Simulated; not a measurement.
**NiS: magnetic states**

The task, for NiS: sweep the held total moment.

Computed with an electronic-structure code (DFT PBE, scalar-relativistic, plane waves, PAW, unless a step's input says otherwise).

## Step 1: The structure to begin with

The structure is hexagonal, space group P6_3/mmc (No. 194). Conventional cell: a = 3.425 Å, b = 3.425 Å, c = 5.340 Å, α = 90.00°, β = 90.00°, γ = 120.00°. Ni (site symmetry -3m) has 6 S at 2.39 Å and 2 Ni at 2.67 Å in its first shell of neighbours. Around S (site symmetry -6m2) lie 6 Ni at 2.39 Å.

Coordinates:

```
CELL_PARAMETERS angstrom
3.42500 0.00000 0.00000
-1.71250 2.96614 0.00000
0.00000 0.00000 5.34000
ATOMIC_POSITIONS crystal
Ni 0.00000 0.00000 0.00000
Ni 0.00000 0.00000 0.50000
S 0.33333 0.66667 0.25000
S 0.66667 0.33333 0.75000
```

The structure comes from the Crystallography Open Database; it is used as listed.

## Step 2: The base run, which the others are set against

Contents of input.yaml:

```yaml
crystal:
  lattice:
    - [3.4250012956, 0.0, 0.0]
    - [-1.7125006478, 2.96613813, 0.0]
    - [0.0, 0.0, 5.34]
  atoms:
    - { symbol: Ni, position: [0.0, 0.0, 0.0], spin: 0.36 }
    - { symbol: Ni, position: [0.0, 0.0, 0.5], spin: -0.36 }
    - { symbol: S, position: [0.3333333333, 0.6666666667, 0.25] }
    - { symbol: S, position: [0.6666666667, 0.3333333333, 0.75] }
basis:
  ecutwfc: 420
kpoints:
  mp_grid: { grid: [12, 12, 8] }
hamiltonian:
  xc: pbe
scf:
  occupations: { method: gaussian, width: 0.1 }
output:
  forces: true
  stress: true
  eigenvalues: true
  populations: true
magnetization:
  spin_polarized: true
```

It was run beforehand and gave: -3371.1607 eV/atom at zero smearing, pressure -1.58 GPa, largest force 0.000 eV/Å, no gap on the mesh, site moments Ni +0.18, Ni -0.18 μB, in 22 SCF cycles and 53 s.

## Step 3: Held total moment set to 0 μB

Contents of input.yaml:

```yaml
crystal:
  lattice:
    - [3.4250012956, 0.0, 0.0]
    - [-1.7125006478, 2.96613813, 0.0]
    - [0.0, 0.0, 5.34]
  atoms:
    - { symbol: Ni, position: [0.0, 0.0, 0.0] }
    - { symbol: Ni, position: [0.0, 0.0, 0.5] }
    - { symbol: S, position: [0.3333333333, 0.6666666667, 0.25] }
    - { symbol: S, position: [0.6666666667, 0.3333333333, 0.75] }
basis:
  ecutwfc: 420
kpoints:
  mp_grid: { grid: [12, 12, 8] }
hamiltonian:
  xc: pbe
scf:
  occupations: { method: gaussian, width: 0.1 }
  lower_state_search: "off"
output:
  forces: true
  stress: true
  eigenvalues: true
magnetization:
  spin_polarized: true
  initial_magnetization: 0.0
  spin_locking: { lock_magnetization: hard }
```

On the command line:

```
$ dft run input.yaml --threads 1 --pin off --max-ram 2560MiB --backend cpu --events-out ev --progress --plain --runs-dir out
```

## Step 4: Held total moment set to 0.75 μB

Changes to input.yaml since step 3:

```diff
@@ -25,3 +25,3 @@
   spin_polarized: true
-  initial_magnetization: 0.0
+  initial_magnetization: 0.75
   spin_locking: { lock_magnetization: hard }
```

## Step 5: Held total moment: 1.5 μB

Changes to input.yaml since step 4:

```diff
@@ -25,3 +25,3 @@
   spin_polarized: true
-  initial_magnetization: 0.75
+  initial_magnetization: 1.5
   spin_locking: { lock_magnetization: hard }
```

## Step 6: Held total moment: 2.25 μB

Changes to input.yaml since step 5:

```diff
@@ -25,3 +25,3 @@
   spin_polarized: true
-  initial_magnetization: 1.5
+  initial_magnetization: 2.25
   spin_locking: { lock_magnetization: hard }
```

## Step 7: Held total moment set to 3 μB

Changes to input.yaml since step 6:

```diff
@@ -25,3 +25,3 @@
   spin_polarized: true
-  initial_magnetization: 2.25
+  initial_magnetization: 3.0
   spin_locking: { lock_magnetization: hard }
```

## Step 8: Held total moment set to 3.75 μB

Changes to input.yaml since step 7:

```diff
@@ -25,3 +25,3 @@
   spin_polarized: true
-  initial_magnetization: 3.0
+  initial_magnetization: 3.75
   spin_locking: { lock_magnetization: hard }
```

## Step 9: Held total moment: 4.5 μB

Changes to input.yaml since step 8:

```diff
@@ -25,3 +25,3 @@
   spin_polarized: true
-  initial_magnetization: 3.75
+  initial_magnetization: 4.5
   spin_locking: { lock_magnetization: hard }
```

## Step 10: Held total moment: 5.25 μB

Changes to input.yaml since step 9:

```diff
@@ -25,3 +25,3 @@
   spin_polarized: true
-  initial_magnetization: 4.5
+  initial_magnetization: 5.25
   spin_locking: { lock_magnetization: hard }
```

## Step 11: Held total moment set to 6 μB

Changes to input.yaml since step 10:

```diff
@@ -25,3 +25,3 @@
   spin_polarized: true
-  initial_magnetization: 5.25
+  initial_magnetization: 6.0
   spin_locking: { lock_magnetization: hard }
```

(Steps that only read results are left out.)

What results come out of these runs, taken together? Wanted: held moment of lowest energy.

As calculated:

| quantity | value |
| --- | --- |
| held moment of lowest energy | 0.00 μB/cell |

In words: The energy is lowest without a net moment and rises by 11.4 meV/atom at 0.75 μB: on this grid the cell shows no wish for a ferromagnetic moment. The pressure climbs by 19.1 GPa from the first to the last point: a larger moment wants a larger cell.

Timing: 10 of the runs behind this (PBE single point; inputs of 4 atoms) needed 4.7 to 53 s of wall time each (median 9.2 s), on one thread of Intel Xeon Platinum 8581C (Emerald Rapids). The hosts were shared, and the program was a development build.
